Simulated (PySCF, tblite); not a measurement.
# C4H9BO: geometry, infrared bands and NMR shifts

What infrared bands and NMR shifts should C4H9BO (`C=CB(C)OC`) show?

The runs use tblite 0.8.0 and PySCF 2.14.0, with density-fitted response routines of our own; the level of theory stands in each step. All values are computed, except where a source is named. Atoms are numbered from 0 throughout.

## 1. The molecule as given

15 atoms, charge 0, multiplicity 1; geometry from: force field or distance geometry start.

Bonds of the start (Å): C0–C1 1.32, C1–B2 1.54, B2–C3 1.59, B2–O4 1.47, O4–C5 1.41, C0–H6 1.09, C0–H7 1.09, C1–H8 1.11, C3–H9 1.13, C3–H10 1.11, C3–H11 1.13, C5–H12 1.10, C5–H13 1.10, C5–H14 1.09.

## 2. Optimising the geometry with GFN2-xTB

Job settings and geometry (Å):

```
{"job": {"kind": "relax", "xc": "GFN2-xTB", "basis": "xTB"}, "charge": 0, "multiplicity": 1}
C      2.489700    -0.317500    -0.057900
C      1.296300    -0.861200    -0.245000
B      0.030700    -0.049900    -0.577300
C     -0.099800     1.515000    -0.358100
O     -1.106900    -0.770300    -1.164800
C     -2.131200    -0.749900    -0.201600
H      2.692900     0.747700    -0.131900
H      3.324600    -0.971500     0.186700
H      1.204400    -1.963800    -0.137200
H     -1.093900     1.801500    -0.800500
H      0.704100     2.095300    -0.849500
H     -0.181200     1.792000     0.730100
H     -2.429400     0.295200    -0.052800
H     -2.996900    -1.324300    -0.551900
H     -1.707700    -1.230100     0.684100
```

Launch:

```
$ OMP_NUM_THREADS=1 python probes_run.py task.json out
```

One launch serves the whole session: the jobs run in the order shown.

Output:

```text
step      E/eV     max force
  0    -500.81921    1.799
  1    -500.96199    0.962
  2    -501.03508    0.971
  3    -501.07753    0.714
  4    -501.13768    0.603
  5    -501.16205    0.536
  6    -501.21805    0.477
  7    -501.25176    0.609
  8    -501.29525    0.665
  9    -501.34216    0.596
 10    -501.40903    0.712
 11    -501.47591    0.603
 12    -501.52525    0.489
 13    -501.55153    0.382
 14    -501.57369    0.335
 15    -501.59488    0.486
 16    -501.61474    0.313
 17    -501.62944    0.281
 18    -501.64250    0.272
 19    -501.65762    0.338
 20    -501.67717    0.401
 21    -501.69716    0.401
 22    -501.71955    0.374
 23    -501.74421    0.382
 24    -501.76958    0.391
 25    -501.78555    0.327
 26    -501.79202    0.316
 27    -501.79929    0.212
 28    -501.80420    0.148
 29    -501.80747    0.126
 30    -501.80882    0.093
 31    -501.81013    0.076
 32    -501.81105    0.082
 33    -501.81180    0.061
 34    -501.81228    0.046
 35    -501.81266    0.040
 36    -501.81300    0.050
 37    -501.81319    0.036
 38    -501.81332    0.023
 39    -501.81342    0.020
 40    -501.81350    0.022
 41    -501.81354    0.014
 42    -501.81357    0.015
 43    -501.81359    0.014
 44    -501.81362    0.016
 45    -501.81364    0.014
 46    -501.81366    0.012
 47    -501.81368    0.017
 48    -501.81372    0.023
 49    -501.81377    0.024
 50    -501.81382    0.020
 51    -501.81387    0.017
 52    -501.81392    0.018
 53    -501.81399    0.021
 54    -501.81406    0.021
 55    -501.81411    0.015
 56    -501.81413    0.013
 57    -501.81415    0.013
 58    -501.81418    0.015
 59    -501.81421    0.014
 60    -501.81424    0.014
 61    -501.81427    0.019
 62    -501.81432    0.024
 63    -501.81439    0.022
 64    -501.81444    0.017
 65    -501.81447    0.014
 66    -501.81451    0.013
 67    -501.81455    0.022
 68    -501.81462    0.026
 69    -501.81473    0.030
 70    -501.81487    0.034
 71    -501.81507    0.035
 72    -501.81535    0.047
 73    -501.81567    0.053
 74    -501.81587    0.054
 75    -501.81563    0.104
 76    -501.81614    0.047
 77    -501.81625    0.040
 78    -501.81652    0.039
 79    -501.81671    0.041
 80    -501.81696    0.050
 81    -501.81734    0.040
 82    -501.81692    0.160
 83    -501.81783    0.032
 84    -501.81803    0.026
 85    -501.81763    0.165
 86    -501.81846    0.025
 87    -501.81863    0.021
 88    -501.81888    0.059
 89    -501.81900    0.030
 90    -501.81910    0.029
 91    -501.81925    0.027
 92    -501.81938    0.021
 93    -501.81947    0.019
 94    -501.81954    0.013
 95    -501.81959    0.013
 96    -501.81962    0.012
 97    -501.81964    0.009
```

Hardware: 1 thread of Arm Neoverse V2, shared host.

Step by step: (not every step is listed)

```tsv
step	energy from step 0 (eV)	largest force (eV/Å)
0	0.0000	1.7991
1	-0.1428	0.9624
2	-0.2159	0.9713
3	-0.2583	0.7137
4	-0.3185	0.6031
5	-0.3428	0.5360
6	-0.3988	0.4773
7	-0.4325	0.6093
8	-0.4760	0.6645
16	-0.7955	0.3132
24	-0.9504	0.3907
32	-0.9918	0.0816
40	-0.9943	0.0218
48	-0.9945	0.0226
56	-0.9949	0.0130
64	-0.9952	0.0171
72	-0.9961	0.0470
80	-0.9977	0.0500
88	-0.9997	0.0587
92	-1.0002	0.0212
93	-1.0003	0.0191
94	-1.0003	0.0129
95	-1.0004	0.0128
96	-1.0004	0.0121
97	-1.0004	0.0092
```

Distances of close pairs at the start and the end, largest changes first:

```tsv
bond	before (Å)	after (Å)	change (Å)
B2–O4	1.469	1.339	-0.130
C3–H11	1.126	1.090	-0.036
C3–H9	1.125	1.090	-0.036
C1–B2	1.540	1.571	+0.031
C1–H8	1.112	1.085	-0.027
C3–H10	1.107	1.085	-0.022
B2–C3	1.586	1.597	+0.012
C0–H7	1.088	1.080	-0.009
```

The next job starts from the end point, and lists it.

## 3. Vibrational analysis with GFN2-xTB

Job settings and geometry (Å):

```
{"job": {"kind": "ir", "xc": "GFN2-xTB", "basis": "xTB"}, "charge": 0, "multiplicity": 1}
C      2.656071    -0.260885    -0.286280
C      1.471513    -0.860325    -0.295922
B      0.065349    -0.161002    -0.251936
C     -0.120958     1.425110    -0.282319
O     -0.956495    -1.024125    -0.185466
C     -2.321570    -0.708614    -0.129316
H      2.752068     0.812483    -0.249570
H      3.586929    -0.807139    -0.312107
H      1.461142    -1.944649    -0.329266
H     -0.749665     1.732493    -1.117462
H      0.819501     1.957822    -0.375607
H     -0.605517     1.779205     0.627151
H     -2.505717     0.365981    -0.185996
H     -2.826156    -1.205393    -0.961990
H     -2.730909    -1.092971     0.808520
```

Output:

```text
mode    cm-1     km/mol
  1     -57.7      0.10
  2      35.0      0.98
  3     100.9      0.80
  4     189.2      2.77
  5     191.4      2.52
  6     260.6      1.48
  7     346.6      3.09
  8     408.3      3.56
  9     451.9      3.14
 10     571.4     10.03
 11     678.2      0.64
 12     859.2      6.72
 13     860.2     66.48
 14     926.7     22.65
 15     988.1     41.35
 16    1036.6     16.34
 17    1043.3     14.90
 18    1128.7     39.86
 19    1132.5      3.17
 20    1159.6    130.43
 21    1272.5     75.16
 22    1321.8    273.30
 23    1384.4     28.22
 24    1412.4     23.31
 25    1423.5      5.46
 26    1471.9      3.37
 27    1475.1      7.51
 28    1503.9      1.05
 29    1507.8      1.60
 30    1669.8     26.17
 31    2957.2     29.30
 32    2966.9     29.90
 33    2977.3     38.55
 34    3004.4     45.24
 35    3013.2     28.07
 36    3029.3     47.22
 37    3064.7     22.34
 38    3075.8     47.76
 39    3099.6     60.18
```

Which atoms move in the most intense modes:

```tsv
cm⁻¹	km/mol	atoms
860	66.5	H11 30 %, B2 22 %, H9 18 %, C3 16 %
1160	130.4	B2 39 %, H12 15 %
1272	75.2	H8 45 %, O4 12 %, B2 10 %
1322	273.3	B2 37 %, O4 21 %, H8 20 %
3004	45.2	H11 47 %, H9 45 %
3029	47.2	H8 90 %
3076	47.8	H7 81 %, H6 12 %
3100	60.2	H6 80 %
```

## 4. NMR shieldings: PBE0/pcSseg-1

Settings changed since step 3:

```diff
@@ -1,2 +1,2 @@
-{"job": {"kind": "ir", "xc": "GFN2-xTB", "basis": "xTB"}, "charge": 0, "multiplicity": 1}
+{"job": {"kind": "nmr", "xc": "PBE0", "basis": "pcSseg-1"}, "charge": 0, "multiplicity": 1}
 C      2.656071    -0.260885    -0.286280
```

With the program's defaults for keys left out, this is: GIAO PBE0/pcSseg-1 NMR shielding, non-relativistic, gas phase.

Output:

```text
coarse grid: 12096 points
cycle   1  E = -257.4696316946  dE =  5.544e-01  |g| = 6.365e-01  |ddm| = 3.213e+00
cycle   2  E = -257.3935427555  dE =  7.609e-02  |g| = 9.049e-01  |ddm| = 1.210e+00
cycle   3  E = -257.5526553783  dE = -1.591e-01  |g| = 1.411e-01  |ddm| = 7.899e-01
cycle   4  E = -257.5568341266  dE = -4.179e-03  |g| = 2.791e-02  |ddm| = 1.131e-01
cycle   5  E = -257.5570090312  dE = -1.749e-04  |g| = 8.457e-03  |ddm| = 2.418e-02
cycle   6  E = -257.5570226560  dE = -1.362e-05  |g| = 4.165e-03  |ddm| = 8.987e-03
cycle   7  E = -257.5570270207  dE = -4.365e-06  |g| = 4.629e-04  |ddm| = 3.081e-03
final grid: 115600 points
cycle   8  E = -257.6009341136  dE = -3.595e-05  |g| = 1.141e-02  |ddm| = 2.708e-02
cycle   9  E = -257.6009077223  dE =  2.639e-05  |g| = 1.671e-02  |ddm| = 1.698e-02
cycle  10  E = -257.6009608110  dE = -5.309e-05  |g| = 1.926e-03  |ddm| = 1.056e-02
cycle  11  E = -257.6009616023  dE = -7.913e-07  |g| = 1.608e-04  |ddm| = 1.562e-03
cycle  12  E = -257.6009616045  dE = -2.285e-09  |g| = 1.239e-04  |ddm| = 1.934e-04
cycle  13  E = -257.6009616082  dE = -3.664e-09  |g| = 3.323e-05  |ddm| = 1.009e-04
cycle  14  E = -257.6009616085  dE = -2.871e-10  |g| = 5.857e-06  |ddm| = 3.491e-05
converged SCF energy = -257.6009616085

GIAO shielding tensors (ppm)
atom      isotropic    diamagn.    paramagn.     s11        s22        s33       span
  0 C       42.486     255.074    -212.588    -85.453     46.399    166.512    251.965
  1 C       36.896     258.833    -221.937    -81.788     26.737    165.740    247.528
  2 B       56.583     192.228    -135.645     21.995     55.242     92.512     70.517
  3 C      190.911     256.241     -65.331    177.764    189.796    205.173     27.410
  4 O      164.617     395.160    -230.544    -49.292    189.698    353.444    402.736
  5 C      130.506     243.935    -113.429    103.552    107.215    180.750     77.198
  6 H       25.345      32.937      -7.591     21.998     24.696     29.342      7.344
  7 H       25.218      28.852      -3.634     22.550     24.769     28.335      5.785
  8 H       25.244      32.272      -7.028     22.056     24.699     28.977      6.921
  9 H       31.577      31.895      -0.318     26.963     30.062     37.706     10.743
 10 H       30.811      33.289      -2.478     26.245     29.366     36.823     10.579
 11 H       31.642      32.563      -0.921     27.099     29.891     37.937     10.838
 12 H       27.586      30.061      -2.475     23.323     28.103     31.332      8.009
 13 H       27.647      27.894      -0.247     23.962     25.659     33.319      9.358
 14 H       27.660      28.418      -0.758     24.050     25.595     33.336      9.286
```

Wall time 13 s (1 thread of Arm Neoverse V2, shared host); peak memory 0.75 GiB.

Shifts follow as δ = σ(reference) − σ, with reference shieldings (ppm) from runs at the same level and on the same kind of geometry: 1H TMS 31.72, 13C TMS 186.9, 17O H2O 336.1, 11B BF3·OEt2 100.1. The references are single molecules in the gas phase, so shifts against H2O, NH3, PH3, H3PO4 or CFCl3 are not on the usual liquid scales and can be off by tens of ppm. Atoms listed in one row are averaged.

```tsv
atoms	environment	σ (ppm)	δ (ppm)	δ scaled to CDCl3
C1	alkene CH	36.9	150.0	144.5
C0	terminal =CH2 carbon	42.5	144.4	139.1
C5	methyl carbon bonded to O	130.5	56.4	53.2
C3	methyl carbon bonded to B	190.9	-4.0	-5.8
H7	hydrogen on a terminal =CH2 carbon	25.22	6.50	6.23
H8	hydrogen on an alkene CH	25.24	6.47	6.21
H6	hydrogen on a terminal =CH2 carbon	25.35	6.37	6.11
H12, H13, H14	hydrogen on a methyl carbon bonded to O	27.63	4.09	3.96
H9, H10, H11	hydrogen on a methyl carbon bonded to B	31.34	0.37	0.46
B2	boron bonded to 2 C, O	56.6	43.5	–
O4	oxygen bonded to C, B	164.6	171.5	–
```

The scaled column applies a straight-line fit of computed shieldings to shifts measured in CDCl3 (root-mean-square error 0.16 ppm for H, 1.9 ppm for C).

The run also stored atomic charges by several schemes (e):

```tsv
atoms	Mulliken	IAO	Hirshfeld	ESP fit
C0	-0.15	-0.26	-0.08	-0.24
C1	-0.39	-0.27	-0.13	-0.50
B2	0.57	0.37	0.21	0.83
C3	-0.58	-0.60	-0.20	-0.76
O4	-0.47	-0.36	-0.16	-0.48
C5	-0.02	-0.20	-0.03	-0.04
```

Mayer bond orders: C0–C1 1.97, C1–B2 0.95, B2–C3 1.00, B2–O4 1.25, O4–C5 0.90.

## 5. Results

| quantity | value |
| --- | --- |
| strongest single infrared mode (GFN2-xTB) | 1322 cm⁻¹, 273 km/mol |
| zero-point energy (GFN2-xTB) | 77.2 kcal/mol |
| 13C shifts against TMS (PBE0/pcSseg-1) | 150.0, 144.4, 56.4, -4.0 ppm |
| 1H shifts against TMS (PBE0/pcSseg-1, means over atoms taken as alike) | 6.50, 6.47, 6.37, 4.09, 0.37 ppm |
| 11B shifts against BF3·OEt2 (PBE0/pcSseg-1) | 43.5 ppm |
| 17O shifts against H2O (PBE0/pcSseg-1) | 171.5 ppm |

What this shows: Relaxing lowered the energy by 1.000 eV in 97 steps; the close pair that moved most is B2–O4, from 1.469 to 1.339 Å. The lowest mode is imaginary (58i cm⁻¹), so the xTB geometry is not a minimum. The strongest single mode, at 1322 cm⁻¹, has its largest shares on B2, O4 and H8 (the list is cut at 3 atoms). GFN2-xTB is a fitted tight-binding method: band positions and strengths are rough. Its intensities can rank the bands wrongly. The most deshielded carbon is C1 (alkene CH), at 150.0 ppm: the olefinic region. At PBE0/pcSseg-1: The largest span, 403 ppm, is at O4, where the paramagnetic term is -231 ppm.
